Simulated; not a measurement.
# Os3W: a trial structure relaxed

Aim: relax Os3W from this start, Cu3Au (L1_2) type (Pm-3m, No. 221), and see where it ends.

Computed with an electronic-structure code (DFT PBE, scalar-relativistic, plane waves, PAW, unless a step's input says otherwise).

**1. The starting structure**

It takes space group Pm-3m (No. 221, cubic). The conventional cell has a = 3.862 Å, b = 3.862 Å, c = 3.862 Å, α = 90.00°, β = 90.00°, γ = 90.00°. Around Os (site symmetry 4/mmm) lie 8 Os at 2.73 Å and 4 W at 2.73 Å. Around W (site symmetry m-3m) lie 12 Os at 2.73 Å.

Coordinates:

```cif
data_structure
_symmetry_space_group_name_H-M 'P 1'
_symmetry_Int_Tables_number 1
_cell_length_a 3.8617
_cell_length_b 3.8617
_cell_length_c 3.8617
_cell_angle_alpha 90.000
_cell_angle_beta 90.000
_cell_angle_gamma 90.000
_cell_volume 57.59
loop_
_atom_site_label
_atom_site_type_symbol
_atom_site_fract_x
_atom_site_fract_y
_atom_site_fract_z
_atom_site_occupancy
Os1 Os 0.00000 0.50000 0.50000 1
Os2 Os 0.50000 0.00000 0.50000 1
Os3 Os 0.50000 0.50000 0.00000 1
W1 W 0.00000 0.00000 0.00000 1
```

**2. Quick check of gap, pressure and forces**

Contents of input.yaml:

```yaml
crystal:
  lattice:
    - [3.8617375753, 0.0, 0.0]
    - [0.0, 3.8617375753, 0.0]
    - [0.0, 0.0, 3.8617375753]
  atoms:
    - { symbol: Os, position: [0.0, 0.5, 0.5] }
    - { symbol: Os, position: [0.5, 0.0, 0.5] }
    - { symbol: Os, position: [0.5, 0.5, 0.0] }
    - { symbol: W, position: [0.0, 0.0, 0.0] }
basis:
  ecutwfc: 420
kpoints:
  mp_grid: { grid: [6, 6, 6] }
hamiltonian:
  xc: pbe
scf:
  occupations: { method: gaussian, width: 0.1 }
  lower_state_search: "off"
output:
  forces: true
  stress: true
  eigenvalues: true
```

Started as:

```bash
$ dft run input.yaml --threads 1 --pin off --max-ram 2560MiB --backend cpu --events-out ev --progress --plain --runs-dir out
```

Log, shortened:

```text
Warning: RAYON_NUM_THREADS=1 ignored (pool sized by the plan → 1); use --threads N
[...]
Pseudopotentials: kind: paw
Pseudopotential: Os, paw, valence charge 16, recommended cutoff 420 eV (normal), Os.paw
Pseudopotential: W, paw, valence charge 14, recommended cutoff 420 eV (normal), W.paw
Functional definition: PBE
[...]
Crystal: 4 atoms, lattice volume = 57.590 Å³
Basis set: ecut = 420 eV, 1141 PW (Γ), exchange–correlation on 54×54×54 points (8 copies of the dense FFT grid, shifted against one another)
Bands: 38, of which v1, the nominal top of the filled ones, is band 31 counted from 1 (30 counted from 0)
Symmetry: 48 space group operations
Space group: Pm-3m (ITA 221), of the structure as read, at distance tolerance 3.9e-5 Å
[...]
SCF converged after 6 iterations
Free energy (F): -44538.355286 eV
[...]
E sigma→0 (E₀):  -44538.344706 eV
Entropy (-TS):   -0.021158 eV (-5.290 meV/atom)
Fermi energy:    24.912290 eV
[...]
--- Forces (eV/Å), atoms counted from 1 ---
  atom   1  Os     0.00000000    -0.00000000    -0.00000000
  atom   2  Os     0.00000000    -0.00000000     0.00000000
  atom   3  Os     0.00000000    -0.00000000     0.00000000
  atom   4  W      0.00000000     0.00000000    -0.00000000
[...]
--- Stress (GPa, compression-positive) ---
        9.649726       0.000000       0.000000
        0.000000       9.649726       0.000000
        0.000000       0.000000       9.649726
  P = ⅓ Tr σ = 9.6497 GPa (96.497 kbar)
--- Band table (eV; the first three rows and the last of 20) ---
[...]
```

It took 1.8 s on 1 thread of Arm Neoverse V2, shared host; peak memory 0.33 GiB.

From the probe: pressure 9.6 GPa, largest force 0.00 eV/Å, gap on this mesh none (metal). With stress or forces this large, a rough relaxation on a coarse mesh goes ahead of the careful one.

**3. Coarse relaxation**

input.yaml, as its differences from that of step 2:

```diff
@@ -13,3 +13,3 @@
 kpoints:
-  mp_grid: { grid: [6, 6, 6] }
+  mp_grid: { grid: [4, 4, 4] }
 hamiltonian:
@@ -23 +23,6 @@
   eigenvalues: true
+relax:
+  adjacent_minimum: "off"
+  f_tol: 0.04
+  max_steps: 70
+  cell: { stress_tol: 0.4 }
```

Started as:

```bash
$ dft run input.yaml --threads 1 --pin off --max-ram 2560MiB --backend cpu --events-out ev --progress --plain --runs-dir out
```

Log:

```text
Warning: RAYON_NUM_THREADS=1 ignored (pool sized by the plan → 1); use --threads N
Engine: dft, aarch64-unknown-linux-gnu
Pseudopotentials: kind: paw
Pseudopotential: Os, paw, valence charge 16, recommended cutoff 420 eV (normal), Os.paw
Pseudopotential: W, paw, valence charge 14, recommended cutoff 420 eV (normal), W.paw
Functional definition: PBE
  parameter kappa = 0.804
  parameter beta = 0.06672455060314922
  exchange = pbe_x(kappa = kappa, mu = beta*pi^2/3)
  correlation = pbe_c(beta = beta)
Crystal: 4 atoms, lattice volume = 57.590 Å³
Basis set: ecut = 420 eV, 1141 PW (Γ), exchange–correlation on 54×54×54 points (8 copies of the dense FFT grid, shifted against one another)
Bands: 38, of which v1, the nominal top of the filled ones, is band 31 counted from 1 (30 counted from 0)
Symmetry: 48 space group operations
Space group: Pm-3m (ITA 221), of the structure as read, at distance tolerance 3.9e-5 Å
k-points: 10 of 64
Non-local potential: Os, projectors of the file, l = 0: 3, l = 1: 2, l = 2: 2, l = 3: 1
Non-local potential: W, projectors of the file, l = 0: 3, l = 1: 2, l = 2: 2, l = 3: 1
PAW form: soft (Blöchl's): semilocal exchange-correlation on the pseudo side does not see the compensation charge
PAW one-centre angular grid: Os, 590 points (default); XC on 64 Gauss nodes
PAW one-centre angular grid: W, 590 points (default); XC on 64 Gauss nodes
Initial density: superposition of atomic densities (neutral atoms: chi_scale 0, normalization atom), corrected by the library's trained network
Initial wavefunctions: pseudopotential atomic-orbital guess
Functional: x = pbe(κ = 0.804, μ = 0.2195149727645171), c = pbe(β = 0.06672455060314922)
SCF iter   1: F=—  HF=-44538.376519 eV  |F-HF|=—  |Δ(HF+E_count)|=         —  Δρ=1.14e-2  dr2=1.30e-1  ethr=1.77e-3  ⟨swp⟩=5.3  Hψ=1265  notcnv=0
preconditioner: auto → Resta (q_TF=auto, 2.762 Å⁻¹)  ε∞=21.0  [insulator: Δε(μ)=0.196 eV  Ē_g=5.991 eV  σ=0.100 eV  W_gap=0.75  n_scr=18 (ndim 8)  ℏωp=26.8 eV  f_vac=0.000  D(μ)=3.87/eV (n_scr^D=32)  ε∞_Penn≈21.0]
SCF iter   2: F=—  HF=-44538.364195 eV  |F-HF|=—  |Δ(HF+E_count)|=   1.23e-2  Δρ=5.97e-3  dr2=3.56e-2  ethr=2.09e-4  ⟨swp⟩=1.0  Hψ=460  notcnv=0
SCF iter   3: F=—  HF=-44538.359395 eV  |F-HF|=—  |Δ(HF+E_count)|=   4.80e-3  Δρ=6.19e-4  dr2=1.86e-4  ethr=5.74e-5  ⟨swp⟩=2.0  Hψ=455  notcnv=0
SCF iter   4: F=—  HF=-44538.359369 eV  |F-HF|=—  |Δ(HF+E_count)|=   2.59e-5  Δρ=8.25e-5  dr2=2.57e-6  ethr=3.00e-7  ⟨swp⟩=2.0  Hψ=505  notcnv=0
SCF iter   5: F=—  HF=-44538.359370 eV  |F-HF|=—  |Δ(HF+E_count)|=   1.40e-6  Δρ=1.76e-5  dr2=1.40e-7  ethr=4.15e-9  ⟨swp⟩=2.3  Hψ=549  notcnv=0
SCF iter   6: F=-44538.359370 eV  HF=-44538.359370 eV  |F-HF|=1.10e-9  |Δ(HF+E_count)|=   8.95e-9  Δρ=2.71e-6  dr2=3.87e-9  ethr=1.61e-10  ⟨swp⟩=7.7  Hψ=1373  notcnv=0
SCF 1 converged in 6 iterations: F = -44538.359370 eV  dr2 = 3.87e-9
relax step   1: F+E_penalty+E_count = -44538.35937037 eV  Δ(F+E_penalty+E_count) = +0.000e0 eV  max|allowed force component| = 1.909e-28 eV/Å  Δτ_max = 0.0000 Å  P = +9.062 GPa  Ω = 57.590 Å³  (6 SCF iters, dr2 threshold 1.00e-7 eV, accepted)
Crystal: 4 atoms, lattice volume = 62.182 Å³
Basis set: ecut = 420 eV, 1213 PW (Γ), exchange–correlation on 54×54×54 points (8 copies of the dense FFT grid, shifted against one another)
Initial density: handed on by an earlier stage of this run
Initial wavefunctions: those handed on with the density
iter 1 solved again at ethr=1.67e-5 eV; its pass at ethr=3.10e-3 eV (dr2=1.03e-2 eV) is discarded
SCF iter   1: F=—  HF=-44538.213274 eV  |F-HF|=—  |Δ(HF+E_count)|=         —  Δρ=3.57e-3  dr2=9.68e-3  ethr=1.67e-5  ⟨swp⟩=1.7  Hψ=1666  notcnv=0
preconditioner: auto → Resta (q_TF=auto, 2.727 Å⁻¹)  ε∞=23.7  [insulator: Δε(μ)=0.112 eV  Ē_g=5.413 eV  σ=0.100 eV  W_gap=0.57  n_scr=18 (ndim 8)  ℏωp=25.8 eV  f_vac=0.000  D(μ)=4.26/eV (n_scr^D=32)  ε∞_Penn≈23.7]
SCF iter   2: F=—  HF=-44538.213260 eV  |F-HF|=—  |Δ(HF+E_count)|=   1.32e-5  Δρ=1.99e-3  dr2=2.59e-3  ethr=1.56e-5  ⟨swp⟩=1.1  Hψ=382  notcnv=0
SCF iter   3: F=—  HF=-44538.213311 eV  |F-HF|=—  |Δ(HF+E_count)|=   5.03e-5  Δρ=2.52e-4  dr2=2.20e-5  ethr=4.18e-6  ⟨swp⟩=1.8  Hψ=412  notcnv=0
SCF iter   4: F=—  HF=-44538.213312 eV  |F-HF|=—  |Δ(HF+E_count)|=   1.11e-6  Δρ=3.65e-5  dr2=7.16e-7  ethr=3.55e-8  ⟨swp⟩=2.3  Hψ=586  notcnv=0
iter 5 did not close the SCF: its close was put off for the readings that it lacked (scf_convergence_deferred on its scf_iter line)
SCF iter   5: F=-44538.213312 eV  HF=-44538.213312 eV  |F-HF|=5.15e-9  |Δ(HF+E_count)|=   8.26e-8  Δρ=6.24e-6  dr2=2.05e-8  ethr=1.15e-9  ⟨swp⟩=2.4  Hψ=579  notcnv=0
SCF iter   6: F=-44538.213312 eV  HF=-44538.213312 eV  |F-HF|=2.33e-10  |Δ(HF+E_count)|=   1.83e-9  Δρ=1.55e-6  dr2=1.23e-9  ethr=3.31e-11  ⟨swp⟩=1.7  Hψ=1019  notcnv=0
SCF 2 converged in 6 iterations: F = -44538.213312 eV  dr2 = 1.23e-9
relax step   2: F+E_penalty+E_count = -44538.21331183 eV  Δ(F+E_penalty+E_count) = +1.461e-1 eV  max|allowed force component| = 5.465e-30 eV/Å  Δτ_max = 0.0000 Å  P = -17.171 GPa  Ω = 62.182 Å³  energy of the carried Pulay correction = -2.314e-3 eV  (6 SCF iters, dr2 threshold 4.00e-7 eV, rejected (line search))
Crystal: 4 atoms, lattice volume = 59.098 Å³
Basis set: ecut = 420 eV, 1189 PW (Γ), exchange–correlation on 54×54×54 points (8 copies of the dense FFT grid, shifted against one another)
iter 1 solved again at ethr=5.69e-6 eV; its pass at ethr=3.10e-3 eV (dr2=3.53e-3 eV) is discarded
SCF iter   1: F=—  HF=-44538.396062 eV  |F-HF|=—  |Δ(HF+E_count)|=         —  Δρ=2.30e-3  dr2=3.42e-3  ethr=5.69e-6  ⟨swp⟩=2.1  Hψ=1758  notcnv=0
preconditioner: auto → Resta (q_TF=auto, 2.750 Å⁻¹)  ε∞=21.9  [insulator: Δε(μ)=0.128 eV  Ē_g=5.783 eV  σ=0.100 eV  W_gap=0.63  n_scr=18 (ndim 8)  ℏωp=26.5 eV  f_vac=0.000  D(μ)=4.10/eV (n_scr^D=32)  ε∞_Penn≈21.9]
SCF iter   2: F=—  HF=-44538.396068 eV  |F-HF|=—  |Δ(HF+E_count)|=   5.64e-6  Δρ=1.28e-3  dr2=9.11e-4  ethr=5.52e-6  ⟨swp⟩=1.1  Hψ=382  notcnv=0
SCF iter   3: F=—  HF=-44538.396092 eV  |F-HF|=—  |Δ(HF+E_count)|=   2.47e-5  Δρ=1.57e-4  dr2=7.84e-6  ethr=1.47e-6  ⟨swp⟩=1.6  Hψ=407  notcnv=0
SCF iter   4: F=—  HF=-44538.396098 eV  |F-HF|=—  |Δ(HF+E_count)|=   5.71e-6  Δρ=2.27e-5  dr2=2.71e-7  ethr=1.26e-8  ⟨swp⟩=2.1  Hψ=563  notcnv=0
SCF iter   5: F=—  HF=-44538.396097 eV  |F-HF|=—  |Δ(HF+E_count)|=   1.18e-6  Δρ=3.60e-6  dr2=6.40e-9  ethr=4.37e-10  ⟨swp⟩=2.2  Hψ=514  notcnv=0
SCF iter   6: F=-44538.396097 eV  HF=-44538.396097 eV  |F-HF|=2.91e-11  |Δ(HF+E_count)|=  7.49e-10  Δρ=8.40e-7  dr2=3.00e-10  ethr=4.13e-12  ⟨swp⟩=4.0  Hψ=1158  notcnv=0
SCF 3 converged in 6 iterations: F = -44538.396097 eV  dr2 = 3.00e-10
relax step   3: F+E_penalty+E_count = -44538.39609688 eV  Δ(F+E_penalty+E_count) = -3.673e-2 eV  max|allowed force component| = 1.722e-29 eV/Å  Δτ_max = 0.0000 Å  P = -0.852 GPa  Ω = 59.098 Å³  energy of the carried Pulay correction = -7.796e-4 eV  (6 SCF iters, accepted)
Crystal: 4 atoms, lattice volume = 58.965 Å³
iter 1 solved again at ethr=1.46e-8 eV; its pass at ethr=3.10e-3 eV (dr2=9.04e-6 eV) is discarded
SCF iter   1: F=—  HF=-44538.396534 eV  |F-HF|=—  |Δ(HF+E_count)|=         —  Δρ=1.02e-4  dr2=7.15e-6  ethr=1.46e-8  ⟨swp⟩=2.9  Hψ=1620  notcnv=0
preconditioner: auto → Resta (q_TF=auto, 2.751 Å⁻¹)  ε∞=21.8  [insulator: Δε(μ)=0.129 eV  Ē_g=5.801 eV  σ=0.100 eV  W_gap=0.64  n_scr=18 (ndim 8)  ℏωp=26.5 eV  f_vac=0.000  D(μ)=4.10/eV (n_scr^D=32)  ε∞_Penn≈21.8]
SCF iter   2: F=—  HF=-44538.396533 eV  |F-HF|=—  |Δ(HF+E_count)|=   1.28e-6  Δρ=5.73e-5  dr2=1.95e-6  ethr=1.15e-8  ⟨swp⟩=1.1  Hψ=382  notcnv=0
iter 3 did not close the SCF: its close was put off for the readings that it lacked (scf_convergence_deferred on its scf_iter line)
SCF iter   3: F=-44538.396533 eV  HF=-44538.396533 eV  |F-HF|=2.50e-9  |Δ(HF+E_count)|=   5.72e-8  Δρ=6.82e-6  dr2=1.60e-8  ethr=3.14e-9  ⟨swp⟩=1.7  Hψ=409  notcnv=0
iter 4 did not close the SCF: its close was put off for the readings that it lacked (scf_convergence_deferred on its scf_iter line)
SCF iter   4: F=-44538.396533 eV  HF=-44538.396533 eV  |F-HF|=2.91e-10  |Δ(HF+E_count)|=  2.04e-10  Δρ=1.12e-6  dr2=6.74e-10  ethr=2.58e-11  ⟨swp⟩=2.1  Hψ=589  notcnv=0
iter 5 did not close the SCF: its close was put off for the readings that it lacked (scf_convergence_deferred on its scf_iter line)
SCF iter   5: F=-44538.396533 eV  HF=-44538.396533 eV  |F-HF|=2.91e-11  |Δ(HF+E_count)|=  1.38e-10  Δρ=1.87e-7  dr2=1.44e-11  ethr=1.09e-12  ⟨swp⟩=2.2  Hψ=478  notcnv=0
SCF iter   6: F=-44538.396533 eV  HF=-44538.396533 eV  |F-HF|=0.00e0  |Δ(HF+E_count)|=  2.18e-11  Δρ=3.71e-8  dr2=7.08e-13  ethr=1.00e-12  ⟨swp⟩=1.0  Hψ=800  notcnv=0
SCF 4 converged in 6 iterations: F = -44538.396533 eV  dr2 = 7.08e-13
relax step   4: F+E_penalty+E_count = -44538.39653263 eV  Δ(F+E_penalty+E_count) = -4.357e-4 eV  max|allowed force component| = 8.119e-30 eV/Å  Δτ_max = 0.0000 Å  P = -0.036 GPa  Ω = 58.965 Å³  energy of the carried Pulay correction = -7.118e-4 eV  (6 SCF iters, dr2 threshold 4.00e-7 eV, accepted)
Initial wavefunctions: pseudopotential atomic-orbital guess (no wavefunctions were taken with the density)
iter 1 solved again at ethr=3.99e-8 eV; its pass at ethr=3.10e-3 eV (dr2=2.47e-5 eV) is discarded
SCF iter   1: F=—  HF=-44538.396957 eV  |F-HF|=—  |Δ(HF+E_count)|=         —  Δρ=2.01e-4  dr2=6.68e-7  ethr=3.99e-8  ⟨swp⟩=3.9  Hψ=2238  notcnv=0
SCF iter   2: F=—  HF=-44538.396972 eV  |F-HF|=—  |Δ(HF+E_count)|=   1.47e-5  Δρ=1.02e-4  dr2=1.75e-7  ethr=1.08e-9  ⟨swp⟩=1.9  Hψ=468  notcnv=0
iter 3 did not close the SCF: its close was put off for the readings that it lacked (scf_convergence_deferred on its scf_iter line)
SCF iter   3: F=-44538.396981 eV  HF=-44538.396981 eV  |F-HF|=9.46e-11  |Δ(HF+E_count)|=   9.47e-6  Δρ=1.05e-6  dr2=1.74e-10  ethr=2.82e-10  ⟨swp⟩=1.0  Hψ=380  notcnv=0
iter 4 did not close the SCF: its close was put off for the readings that it lacked (scf_convergence_deferred on its scf_iter line)
SCF iter   4: F=-44538.396981 eV  HF=-44538.396981 eV  |F-HF|=1.46e-11  |Δ(HF+E_count)|=  1.46e-11  Δρ=2.99e-7  dr2=2.64e-11  ethr=1.00e-12  ⟨swp⟩=2.1  Hψ=669  notcnv=0
iter 5 did not close the SCF: its close was put off for the readings that it lacked (scf_convergence_deferred on its scf_iter line)
SCF iter   5: F=-44538.396981 eV  HF=-44538.396981 eV  |F-HF|=0.00e0  |Δ(HF+E_count)|=  2.18e-11  Δρ=4.14e-8  dr2=7.08e-13  ethr=1.00e-12  ⟨swp⟩=1.0  Hψ=380  notcnv=0
iter 6 did not close the SCF: its close was put off for the readings that it lacked (scf_convergence_deferred on its scf_iter line)
SCF iter   6: F=-44538.396981 eV  HF=-44538.396981 eV  |F-HF|=1.46e-11  |Δ(HF+E_count)|=    0.00e0  Δρ=7.66e-9  dr2=1.49e-14  ethr=1.00e-12  ⟨swp⟩=1.0  Hψ=380  notcnv=0
SCF iter   7: F=-44538.396981 eV  HF=-44538.396981 eV  |F-HF|=1.46e-11  |Δ(HF+E_count)|=    0.00e0  Δρ=1.56e-9  dr2=1.12e-15  ethr=1.00e-12  ⟨swp⟩=1.0  Hψ=800  notcnv=0
SCF 5 converged in 7 iterations: F = -44538.396981 eV  dr2 = 1.12e-15
relax step   5: F+E_penalty+E_count = -44538.39698122 eV  Δ(F+E_penalty+E_count) = -4.486e-4 eV  max|allowed force component| = 7.297e-30 eV/Å  Δτ_max = 0.0000 Å  P = -0.042 GPa  Ω = 58.965 Å³  stress off target by 4.25e-2 GPa  SCF on the basis re-selected at this cell (its energy is not comparable with the rows above)  (7 SCF iters)
basis re-selected at this cell: Δ(F+E_penalty+E_count) = -4.486e-4 eV, ΔP = -0.007 GPa vs the last step (what re-selecting the basis moved, of the pressure what is left beyond the Pulay correction that the steps carried, after the strain that the cell walked since its last selection, with what the two solves' SCF thresholds leave and, on support functions, any second-order correction that the steps lacked; it is no measure of the basis error at this ecutwfc). This SCF's stress stands 4.25e-2 GPa from its target on what of the cell is left free (relax.cell.stress_tol is 4.00e-1 GPa) and its largest allowed force component is 7.30e-30 eV/Å (relax.f_tol is 4.00e-2 eV/Å): within both
SCF converged after 7 iterations
Free energy (F): -44538.396981 eV
Harris-Foulkes:  -44538.396981 eV  (|F-HF|=1.46e-11)
Internal energy: -44538.376483 eV  (E = F + TS)
E sigma→0 (E₀):  -44538.386732 eV
Entropy (-TS):   -0.020498 eV (-5.125 meV/atom)
Fermi energy:    24.063759 eV
--- Per-component energies (eV) ---
  E_band       = -314.359296
  E_kinetic    = 2136.030243
  E_local      = -3081.798607  (includes V_loc(G=0)·N_el)
  E_nonlocal   = -5.709516
  E_hartree    = 1240.767339
  E_xc         = -1067.158761
  E_vxc        = -1091.090736  (∫ρ·V_xc dr)
  E_paw        = -35597.705305  (= ΣΔE_a)
  E_vpaw       = -753.325049  (= ΣTr[D̂ρ^β])
  E_aug_tail   = -0.000310  (compensation charges beyond the density's cutoff)
  E_ewald      = -8162.801566
  E_smearing   = -0.020498  (= −TS)
  E_closure    = 0.000000  (closes the sum)
  Σ components = -44538.396981   (vs F -44538.396981, Δ=0.00e0)
--- Forces (eV/Å), atoms counted from 1 ---
  atom   1  Os     0.00000000     0.00000000     0.00000000
  atom   2  Os     0.00000000     0.00000000     0.00000000
  atom   3  Os     0.00000000    -0.00000000    -0.00000000
  atom   4  W     -0.00000000    -0.00000000    -0.00000000
  max |Σ_I F_I| component: 1.29e-29 eV/Å
--- Stress (GPa, compression-positive) ---
       -0.042486      -0.000000      -0.000000
        0.000000      -0.042486       0.000000
       -0.000000       0.000000      -0.042486
  P = ⅓ Tr σ = -0.0425 GPa (-0.425 kbar)
--- Band table (eV; the first three rows and the last of 10) ---
  k-point 0: bands = ["-61.7655", "-61.6852", "-61.6852", "-49.9840", "-21.5064", "-21.5064", "-21.5064", "-21.1014", "-21.1014", "-21.1014", "-20.8895", "-20.8895", "-20.8895", "-14.1907", "-14.1907", "-14.1907", "14.0696", "17.3497", "17.3497", "17.3859", "18.1303", "18.1303", "18.1303", "21.9509", "21.9509", "21.9509", "24.8551", "24.8551", "26.7478", "26.8146", "26.8146", "26.8146", "27.4346", "27.4346", "27.4346", "27.8442", "27.8442", "28.8972"]
  k-point 1: bands = ["-61.7552", "-61.6954", "-61.6851", "-49.9841", "-21.4550", "-21.4550", "-21.4190", "-21.1208", "-21.1208", "-21.1068", "-20.9826", "-20.9210", "-20.9210", "-14.2200", "-14.2000", "-14.2000", "14.9973", "17.6939", "18.0730", "18.0879", "18.5505", "18.8045", "18.8045", "21.2042", "22.4705", "22.4705", "23.7223", "23.7223", "23.9015", "24.3161", "25.0408", "25.5330", "26.4578", "26.6169", "26.6169", "27.2329", "27.4383", "28.8817"]
  k-point 2: bands = ["-61.7386", "-61.7119", "-61.6851", "-49.9842", "-21.3845", "-21.3845", "-21.2139", "-21.1935", "-21.1626", "-21.1626", "-21.1123", "-20.9493", "-20.9493", "-14.2492", "-14.2093", "-14.2093", "17.0540", "17.1609", "19.0530", "19.1969", "19.5346", "19.9218", "20.6142", "20.6142", "20.8486", "20.8486", "22.3767", "22.7452", "23.6387", "23.7585", "23.7585", "24.6613", "24.6613", "24.7902", "25.5357", "26.6634", "27.4419", "28.8713"]
  k-point 9: bands = ["-61.7116", "-61.7116", "-61.7116", "-49.9835", "-21.7087", "-21.4495", "-21.4495", "-21.4495", "-20.9220", "-20.9220", "-20.8906", "-20.8906", "-20.8906", "-14.1950", "-14.1950", "-14.1950", "17.2109", "17.2109", "17.2109", "17.3837", "21.4933", "21.4933", "21.4933", "21.8111", "21.8111", "21.8111", "22.1464", "22.1464", "24.1363", "24.3844", "24.3844", "24.3844", "26.7893", "26.7893", "26.7893", "27.8101", "27.8101", "27.8101"]
--- Relaxed structure (4 steps of the walk, 3 accepted, 1 SCFs on fresh bases) ---
  F+E_penalty+E_count = -44538.39698122 eV   max|allowed force component| = 7.297e-30 eV/Å   (the final SCF, on the basis selected at the relaxed cell)
  cell:  # Å, volume = 58.9651 Å³
    - [3.892229689489617, 4.172848212839011e-34, -2.5679065925163143e-34]
    - [3.8518598887744713e-34, 3.892229689489617, -6.419766481290786e-35]
    - [-1.2839532962581572e-34, -6.419766481290786e-35, 3.892229689489617]
  atoms:
    - { symbol: Os, position: [4.957978537221023e-48, 0.5, 0.5] }
    - { symbol: Os, position: [0.5, -1.8430049058440735e-47, 0.5] }
    - { symbol: Os, position: [0.5, 0.5, -3.308882711094138e-48] }
    - { symbol: W, position: [-2.0104173914048212e-46, 6.614769325421268e-48, 1.7481890360041926e-47] }
```

It took 6.5 s on 1 thread of Arm Neoverse V2, shared host; peak memory 0.31 GiB.

Relaxation path:

```
step  energy from step 1 (eV/cell)  largest force component (eV/Å)  pressure (GPa)  volume (Å³)
   1                        0.0000                          0.0000            9.06        57.59
   2                        0.1461                          0.0000          -17.17        62.18
   3                       -0.0367                          0.0000           -0.85        59.10
   4                       -0.0372                          0.0000           -0.04        58.97
   5                       -0.0376                          0.0000           -0.04        58.97
```

Step 1 is the start. Step 5 repeats the geometry before it on a plane-wave basis chosen anew for that cell, so its energy need not be comparable with the rows above. Step 2 was tried and not accepted.

|  | before | after | change |
| --- | --- | --- | --- |
| a (Å) | 3.862 | 3.892 | +0.8 % |
| b (Å) | 3.862 | 3.892 | +0.8 % |
| c (Å) | 3.862 | 3.892 | +0.8 % |
| volume (Å³/atom) | 14.40 | 14.74 | +2.4 % |
| shortest distance (Å) | 2.731 | 2.752 | +0.8 % |
| space group (0.01 Å) | Pm-3m | Pm-3m | same |

Forces and stress were held to the start's 48 operations: a distortion of lower symmetry was not tested.

(Continued in part 2 of 3.)
